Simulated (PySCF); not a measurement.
# C7H11P: a tour of settings, part 3 of 3

PySCF 2.14.0. Atoms count from 0.

## 6. Indirect couplings: LC-wPBE/pcSseg-0

The job: settings as JSON, then the geometry in Å.

```
{"job": {"kind": "j", "xc": "LC-wPBE", "basis": "pcSseg-0", "scf": {"aux": "def2-universal-jkfit"}}, "charge": 0, "multiplicity": 1}
C     -1.994072     1.095888     0.022332
C     -2.252749    -0.177238     0.260814
C     -1.395360    -1.180189    -0.446705
P      0.048322    -0.225707    -1.156213
C      1.029949    -0.135676     0.398437
C      2.162468    -1.105650     0.578182
C      2.453808     0.333304     0.309672
C     -0.872438     1.386587    -0.925922
H     -2.549469     1.917662     0.448207
H     -3.046352    -0.524716     0.904656
H     -1.034037    -1.971646     0.214543
H     -1.955175    -1.660460    -1.256168
H      0.463198     0.142770     1.282850
H      2.351200    -1.495022     1.567845
H      2.354131    -1.816519    -0.212749
H      2.844095     0.940658     1.113046
H      2.841095     0.596755    -0.664072
H     -0.193377     2.159544    -0.557055
H     -1.265040     1.728905    -1.889164
```

Method: LC-wPBE/pcSseg-0 indirect spin-spin coupling, non-relativistic, gas phase.

What it wrote:

```text
final grid: 149480 points
cycle   1  E = -613.3669945094  dE =  1.698e+00  |g| = 2.361e-01  |ddm| = 4.521e+00
cycle   2  E = -613.3920208764  dE = -2.503e-02  |g| = 6.787e-02  |ddm| = 7.818e-01
cycle   3  E = -613.3934051400  dE = -1.384e-03  |g| = 3.931e-02  |ddm| = 2.174e-01
cycle   4  E = -613.3938243126  dE = -4.192e-04  |g| = 4.683e-03  |ddm| = 5.963e-02
cycle   5  E = -613.3938335383  dE = -9.226e-06  |g| = 1.545e-03  |ddm| = 1.635e-02
cycle   6  E = -613.3938343520  dE = -8.137e-07  |g| = 4.929e-04  |ddm| = 4.078e-03
cycle   7  E = -613.3938344417  dE = -8.968e-08  |g| = 7.498e-05  |ddm| = 1.438e-03
cycle   8  E = -613.3938344448  dE = -3.143e-09  |g| = 3.635e-05  |ddm| = 3.298e-04
cycle   9  E = -613.3938344453  dE = -4.684e-10  |g| = 6.128e-06  |ddm| = 8.961e-05
converged SCF energy = -613.3938344453

Indirect spin-spin couplings (Hz)
  i      j    bonds     total        FC       PSO       DSO        SD
  0 C    1 C    1    156.318   166.165   -10.078     0.231         -
  0 C    2 C    2      3.091     3.372    -0.292     0.012         -
  0 C    3 P    2     -9.625    -7.926    -1.256     0.035    -0.478
  0 C    4 C    3      0.768     0.762    -0.031     0.037         -
  0 C    5 C    4     -0.181    -0.160     0.025    -0.046         -
  0 C    6 C    4     -0.171    -0.149     0.008    -0.030         -
  0 C    7 C    1     78.206    79.036    -1.092     0.262         -
  0 C    8 H    1    174.326   172.936     0.403     0.987         -
  0 C    9 H    2     -4.517    -2.627    -1.461    -0.429         -
  0 C   10 H    3      9.904    10.276     0.001    -0.373         -
  0 C   11 H    3      9.613     9.980    -0.115    -0.252         -
  0 C   17 H    2    -11.397   -11.317    -0.050    -0.031         -
  0 C   18 H    2    -14.805   -14.862     0.068    -0.012         -
  1 C    2 C    1     78.229    79.058    -1.091     0.262         -
  1 C    3 P    2     -9.630    -7.926    -1.260     0.035    -0.479
  1 C    4 C    3      0.769     0.763    -0.031     0.037         -
  1 C    5 C    4     -0.172    -0.150     0.008    -0.030         -
  1 C    6 C    4     -0.182    -0.160     0.025    -0.046         -
  1 C    7 C    2      3.107     3.388    -0.292     0.012         -
  1 C    8 H    2     -4.520    -2.630    -1.461    -0.429         -
  1 C    9 H    1    174.324   172.933     0.403     0.987         -
  1 C   10 H    2    -11.406   -11.326    -0.050    -0.030         -
  1 C   11 H    2    -14.773   -14.829     0.069    -0.013         -
  1 C   17 H    3      9.875    10.246     0.002    -0.373         -
  1 C   18 H    3      9.627     9.994    -0.115    -0.252         -
  2 C    3 P    1    -42.273   -47.957    -2.020     0.262     7.442
  2 C    4 C    2      0.229     0.209    -0.043     0.063         -
  2 C    5 C    3     -0.274    -0.257    -0.017    -0.000         -
  2 C    6 C    3      7.148     7.281    -0.073    -0.060         -
  2 C    7 C    2      7.477     7.641    -0.201     0.036         -
  2 C    8 H    3     11.299    11.585     0.170    -0.456         -
  2 C    9 H    2      1.591     1.671     0.107    -0.187         -
  2 C   10 H    1    134.956   132.376     1.492     1.088         -
  2 C   11 H    1    133.274   130.620     1.593     1.062         -
  2 C   12 H    3      3.145     2.995    -0.084     0.234         -
  2 C   14 H    4     -0.203    -0.199    -0.023     0.018         -
  2 C   15 H    4      0.296     0.470     0.080    -0.254         -
  2 C   16 H    4     -0.581    -0.382     0.063    -0.263         -
  2 C   17 H    3      2.205     2.475     0.088    -0.359         -
  2 C   18 H    3     -2.683    -2.534     0.002    -0.150         -
  3 P    4 C    1    -36.066   -39.485    -3.170     0.305     6.284
  3 P    5 C    2     25.976    26.520    -0.679     0.016     0.119
  3 P    6 C    2     25.996    26.542    -0.679     0.016     0.117
  3 P    7 C    1    -42.386   -48.079    -2.015     0.262     7.445
  3 P    8 H    3      4.512     5.499    -0.160    -0.600    -0.228
  3 P    9 H    3      4.526     5.514    -0.160    -0.600    -0.229
  3 P   10 H    2     -9.041    -9.020    -0.186    -0.024     0.189
  3 P   11 H    2     22.396    23.141    -0.840    -0.030     0.124
  3 P   12 H    2    -11.210    -9.644    -1.213    -0.075    -0.279
  3 P   13 H    3      4.820     5.332    -0.114    -0.469     0.071
  3 P   14 H    3     13.213    13.434    -0.222     0.245    -0.243
  3 P   15 H    3      4.805     5.317    -0.114    -0.469     0.070
  3 P   16 H    3     13.261    13.481    -0.223     0.247    -0.244
  3 P   17 H    2     -9.005    -8.987    -0.183    -0.025     0.192
  3 P   18 H    2     22.385    23.130    -0.837    -0.029     0.122
  4 C    5 C    1     34.942    35.326    -0.638     0.253         -
  4 C    6 C    1     34.937    35.321    -0.638     0.253         -
  4 C    7 C    2      0.216     0.195    -0.043     0.063         -
  4 C    8 H    4     -0.265    -0.194     0.053    -0.124         -
  4 C    9 H    4     -0.265    -0.194     0.053    -0.124         -
  4 C   10 H    3      4.859     4.607    -0.102     0.353         -
  4 C   11 H    3      8.496     8.712     0.096    -0.312         -
  4 C   12 H    1    166.180   163.713     1.146     1.321         -
  4 C   13 H    2     -4.334    -4.362     0.203    -0.174         -
  4 C   14 H    2     -4.631    -4.653     0.164    -0.141         -
  4 C   15 H    2     -4.355    -4.383     0.203    -0.174         -
  4 C   16 H    2     -4.650    -4.673     0.163    -0.140         -
  4 C   17 H    3      4.841     4.590    -0.101     0.352         -
  4 C   18 H    3      8.486     8.702     0.096    -0.312         -
  5 C    6 C    1     37.770    38.307    -0.748     0.210         -
  5 C    7 C    3      7.165     7.298    -0.072    -0.060         -
  5 C    8 H    5      0.246     0.385     0.093    -0.232         -
  5 C   11 H    4     -0.380    -0.248     0.065    -0.197         -
  5 C   12 H    2     -4.306    -4.312     0.177    -0.172         -
  5 C   13 H    1    161.958   159.836     1.202     0.919         -
  5 C   14 H    1    159.880   157.750     1.169     0.960         -
  5 C   15 H    2     -4.590    -4.482     0.193    -0.301         -
  5 C   16 H    2     -4.909    -4.831     0.186    -0.264         -
  5 C   17 H    4     -0.334    -0.213     0.059    -0.181         -
  6 C    7 C    3     -0.268    -0.251    -0.017     0.000         -
  6 C    9 H    5      0.245     0.383     0.093    -0.232         -
  6 C   10 H    4     -0.333    -0.211     0.059    -0.181         -
  6 C   12 H    2     -4.285    -4.290     0.178    -0.173         -
  6 C   13 H    2     -4.602    -4.494     0.193    -0.301         -
  6 C   14 H    2     -4.910    -4.831     0.186    -0.265         -
  6 C   15 H    1    162.088   159.968     1.200     0.920         -
  6 C   16 H    1    159.791   157.661     1.170     0.961         -
  6 C   18 H    4     -0.378    -0.245     0.065    -0.197         -
  7 C    8 H    2      1.596     1.677     0.107    -0.188         -
  7 C    9 H    3     11.297    11.583     0.170    -0.456         -
  7 C   10 H    3      2.210     2.480     0.088    -0.359         -
  7 C   11 H    3     -2.677    -2.528     0.002    -0.151         -
  7 C   12 H    3      3.134     2.985    -0.083     0.232         -
  7 C   13 H    4      0.298     0.472     0.080    -0.254         -
  7 C   14 H    4     -0.584    -0.385     0.063    -0.262         -
  7 C   16 H    4     -0.205    -0.202    -0.023     0.019         -
  7 C   17 H    1    135.137   132.560     1.490     1.087         -
  7 C   18 H    1    133.104   130.449     1.594     1.062         -
  8 H    9 H    3      6.097     6.799    -0.014    -0.688         -
  8 H   10 H    4     -3.083    -2.035     0.670    -1.718         -
  8 H   11 H    4     -4.499    -3.488     0.615    -1.627         -
  8 H   12 H    5      0.183     0.114    -0.016     0.085         -
  8 H   13 H    6     -0.389     0.038     0.294    -0.721         -
  8 H   14 H    6     -0.630     0.010     0.401    -1.042         -
  8 H   15 H    6     -0.280    -0.019     0.169    -0.430         -
  8 H   16 H    6     -0.484    -0.011     0.298    -0.771         -
  8 H   17 H    3      3.418     3.577     0.118    -0.277         -
  8 H   18 H    3      2.646     3.135     0.341    -0.830         -
  9 H   10 H    3      3.417     3.576     0.119    -0.278         -
  9 H   11 H    3      2.647     3.135     0.341    -0.829         -
  9 H   12 H    5      0.185     0.114    -0.016     0.087         -
  9 H   13 H    6     -0.281    -0.019     0.169    -0.431         -
  9 H   14 H    6     -0.484    -0.011     0.299    -0.772         -
  9 H   15 H    6     -0.389     0.038     0.294    -0.721         -
  9 H   16 H    6     -0.630     0.011     0.402    -1.042         -
  9 H   17 H    4     -3.085    -2.037     0.670    -1.718         -
  9 H   18 H    4     -4.498    -3.486     0.615    -1.627         -
 10 H   11 H    2    -17.200   -16.578     0.967    -1.590         -
 10 H   12 H    4      0.411    -0.247    -0.494     1.153         -
 10 H   13 H    5      0.323     0.065    -0.217     0.476         -
 10 H   14 H    5      0.488     0.081    -0.333     0.739         -
 10 H   15 H    5     -0.415     0.057     0.350    -0.822         -
 10 H   16 H    5     -0.614    -0.015     0.326    -0.925         -
 10 H   17 H    4     -0.638     0.402     0.525    -1.564         -
 10 H   18 H    4      1.038     2.231     0.627    -1.820         -
 11 H   12 H    4     -1.205    -0.374     0.514    -1.345         -
 11 H   13 H    5     -0.474     0.081     0.337    -0.893         -
 11 H   15 H    5     -0.686     0.090     0.473    -1.249         -
 11 H   16 H    5     -0.735    -0.011     0.323    -1.046         -
 11 H   17 H    4      1.041     2.234     0.626    -1.819         -
 11 H   18 H    4      3.878     4.116     0.012    -0.250         -
 12 H   13 H    3      5.929     5.901    -0.061     0.089         -
 12 H   14 H    3      1.789     3.220     0.948    -2.379         -
 12 H   15 H    3      5.927     5.902    -0.059     0.085         -
 12 H   16 H    3      1.802     3.234     0.949    -2.381         -
 12 H   17 H    4      0.405    -0.246    -0.489     1.140         -
 12 H   18 H    4     -1.207    -0.375     0.514    -1.346         -
 13 H   14 H    2     -9.819    -8.518     1.324    -2.626         -
 13 H   15 H    3      5.849     6.090     0.081    -0.322         -
 13 H   16 H    3      1.773     3.366     1.021    -2.615         -
 13 H   17 H    5     -0.415     0.057     0.350    -0.821         -
 13 H   18 H    5     -0.684     0.092     0.473    -1.249         -
 14 H   15 H    3      1.757     3.350     1.021    -2.614         -
 14 H   16 H    3      6.205     6.280     0.009    -0.084         -
 14 H   17 H    5     -0.613    -0.015     0.326    -0.924         -
 14 H   18 H    5     -0.734    -0.011     0.323    -1.045         -
 15 H   16 H    2     -9.792    -8.487     1.325    -2.631         -
 15 H   17 H    5      0.325     0.065    -0.218     0.478         -
 15 H   18 H    5     -0.474     0.081     0.337    -0.893         -
 16 H   17 H    5      0.490     0.081    -0.334     0.744         -
 17 H   18 H    2    -17.207   -16.585     0.967    -1.589         -
```

Wall time 21 s (1 thread of Arm Neoverse V2, shared host); peak memory 0.61 GiB.

The basis is not made for couplings: without tight functions at the nuclei these values are rough.

This run: J(C0,H8) 174.3 Hz, J(C4,H12) 166.2 Hz, J(C5,H13) 162.0 Hz (means over like pairs).

## 7. Side by side: spin-spin couplings

Couplings (Hz), each a mean over the pairs like the one named, with basis size and wall time:

```
             run  C5–H13  C4–H12  C0–H8  C5–H14  C0–C1  C2–H10  C0–C7  functions  time
revPBE/def2-SVPD   196.8   196.5  194.8   193.9  180.3   161.4   79.0        252  62 s
LC-wPBE/pcSseg-0   162.0   166.2  174.3   159.8  156.3   134.1   78.2         98  21 s
```

## 8. What came out

The summary covers parts 1 to 3.

| quantity | value |
| --- | --- |
| ¹³C shifts against TMS (PBE0/pcSseg-1, means over atoms taken as alike) | 137.3, 38.8, 13.2, 5.5 ppm |
| ¹H shifts against TMS (PBE0/pcSseg-1, means over atoms taken as alike) | 6.15, 2.64, 0.81, 0.60, 0.32 ppm |
| ³¹P shifts against H3PO4 (PBE0/pcSseg-1) | -19.0 ppm |
| lowest singlet (PBE0/def2-SVPD) | 5.79 eV (214 nm), f = 0.004 |
| brightest single state of those computed | state 5, 6.76 eV, f = 0.082 |
| lowest triplet | 4.35 eV |
| largest coupling of the table (revPBE/def2-SVPD) | ¹J(C,H) C5–H13, 196.8 Hz |
| range of J(C5,H13), mean over like pairs | 162.0 to 196.8 Hz |

**Reading.** Single values in the summary come from the first run of each kind that ended normally (PBE0/pcSseg-1; PBE0/def2-SVPD; revPBE/def2-SVPD), which need not be the best level. C0, C1 (mean) (alkene CH) lies farthest downfield among carbon, at 137.3 ppm; the olefinic region. The most deshielded hydrogen is H8, H9 (mean) (hydrogen on an alkene CH), at 6.15 ppm: attached to an sp2 carbon and in the plane of the double bond. At PBE0/pcSseg-1: The largest span, 199 ppm, is at C0, C1, where the paramagnetic term is -206 ppm. The first singlet state (HOMO→LUMO 0.98) lies at 5.79 eV and is weak; of the 6 states computed, the strongest absorption comes from states 5 to 6 together at 6.76 eV (the last computed, so partners may be missing). The lowest triplet lies 1.44 eV below the lowest singlet (triplets in Tamm-Dancoff, singlets in full TDDFT). States above −ε(HOMO) lie where TDDFT describes them poorly and they hang on the basis; the brightest is among them. In the run at revPBE/def2-SVPD, the largest coupling of the table is C5–H13 (mean over like pairs), 196.8 Hz, of which the Fermi-contact term gives 195.3 Hz. Couplings across rotatable bonds belong to this one conformer; where others are populated, the observed values are averages. The coupling C5–H13, as a mean over pairs of its kind, runs from 162.0 Hz (LC-wPBE/pcSseg-0) to 196.8 Hz (revPBE/def2-SVPD). Couplings from bases without tight functions are rough.
